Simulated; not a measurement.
Debugging an active-space calculation of ClGeHO, SMILES [OH][Ge][Cl] (unnamed code through its Python package).

`run_cas.py`:
```python
"""Active-space calculation on ClGeHO."""

import dft as az

BASIS_SET = "def2-SVP"


def main() -> None:
    molecule = (
        az.Crystal.molecule()
        .atom("O", [-0.8652, 0.3087, -0.7016])
        .atom("Ge", [-0.429, -0.414, 0.8274])
        .atom("Cl", [1.5884, -1.101, 0.6618])
        .atom("H", [-0.2386, 1.1461, -0.8078])
    )

    calculation = molecule.calculation().basis(gaussian=BASIS_SET).correlation(active_electrons=2, active_orbitals=2)
    for method in ["sc_nevpt2"]:
        rep = (calculation if method is None else calculation.correlation(method)).run(nproc=4, threads=1).report
        space = rep["configurations"]
        state = space["states"][0]
        print(method or "casscf", f"total {rep['free_energy_ev'] / 27.211386246:.6f} Ha, active-space state {state['energy']['hartree']:.6f} Ha, mean field {rep['reference_energy_ev'] / 27.211386246:.6f} Ha")
        print("  determinants", state["n_determinants"], " natural occupations", [round(n, 3) for n in space["natural_occupations"]])
    print("effectively unpaired electrons, sum of min(n, 2 - n):", round(sum(min(n, 2 - n) for n in space["natural_occupations"]), 3))


if __name__ == "__main__":
    main()
```

Output of `python run_cas.py`:
```text
Traceback (most recent call last):
  File "run_cas.py", line 28, in <module>
    main()
    ~~~~^^
  File "run_cas.py", line 19, in main
    rep = (calculation if method is None else calculation.correlation(method)).run(nproc=4, threads=1).report
          ~~~~~~~~~~~~~~~~~~~~~~~~~~~~~~~~~~~~~~~~~~~~~~~~~~~~~~~~~~~~~~~~~~~~~~~~^^^^^^^^^^^^^^^^^^^^
TypeError: Calculation.run() got an unexpected keyword argument 'nproc'
```

Find the fault and give the corrected script.

The fault: run() has no such keyword. The correction:

```diff
--- before
+++ after
@@ -18,3 +18,3 @@
     for method in ["sc_nevpt2"]:
-        rep = (calculation if method is None else calculation.correlation(method)).run(nproc=4, threads=1).report
+        rep = (calculation if method is None else calculation.correlation(method)).run(threads=1).report
         space = rep["configurations"]
```

The mended script runs so:

`python run_cas.py` gives:
```text
sc_nevpt2 total -2610.416407 Ha, active-space state -2609.907743 Ha, mean field -2609.884367 Ha
  determinants 4  natural occupations [1.973, 0.027]
effectively unpaired electrons, sum of min(n, 2 - n): 0.054
```

Reading the output:
- Total energies depend on the basis set; only differences at equal settings carry meaning.
- The geometry is a force-field or estimated start, not a minimum of this method, and the basis set is short of its limit. The active space starts as a window about the frontier orbitals and is then optimised, not chosen by chemistry.
- The whole script took 4.6 s on 1 thread of Arm Neoverse V1 (shared host), peak memory 0.2 GiB.

(Lines on the test bed's own set-up are left out of the output.)
